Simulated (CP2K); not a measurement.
HfGe:

```xyz
2
Lattice="3.2197 0.0000 0.0000 0.0000 3.2197 0.0000 0.0000 0.0000 4.1084" Properties=species:S:1:pos:R:3 pbc="T T T"
Hf    1.6098    1.6098    0.0000
Ge    0.0000    0.0000    0.0000
```

The cell was built by a generator and needn't be a form met in nature.

Base run:

* Program: CP2K 2026.2
* Functional: SCAN
* Potentials or basis: POTENTIAL_UZH Hf GTH-PBE-q12, Ge GTH-PBE-q4; TZVP-MOLOPT-PBE-GTH basis
* Density cutoff: 9184 eV
* k mesh: 8 × 8 × 7
* Occupations: fermi-dirac, width 0.05 eV
* Spin: no spin polarisation

Its results: band gap on the k mesh none (metal or under the smearing width); pressure 62.5 GPa.

**Question.** After a change of settings the same cell gave: band gap on the k mesh none (metal or under the smearing width); pressure 57.6 GPa. Which change was it?
A. functional from SCAN to LDA
B. functional from SCAN to PW91
C. functional from SCAN to revPBE
D. functional from SCAN to vdW-DF-cx

**Answer.** A.

Caveats: the potentials were made for another functional, which shifts forces and pressure; the pressure on the cell as given is tens of GPa; spin-orbit coupling is left out, which moves the levels of the heavy elements; the basis of atomic orbitals isn't converged, which shifts pressures, moduli and gaps.

Runs at the PBE level aren't shown here.

Time and hardware: 6 timed runs behind this (inputs of 2 atoms) took 33 s to 1.7 min of wall time each (median 35 s), on one thread of Arm Neoverse V2. For example: LDA band structure, 33 s; PW91 band structure, 34 s; revPBE band structure, 35 s; vdW-DF-cx band structure, 36 s; SCAN band structure, 1.7 min. This isn't a like-for-like benchmark. The hosts were shared, so the times are rough.
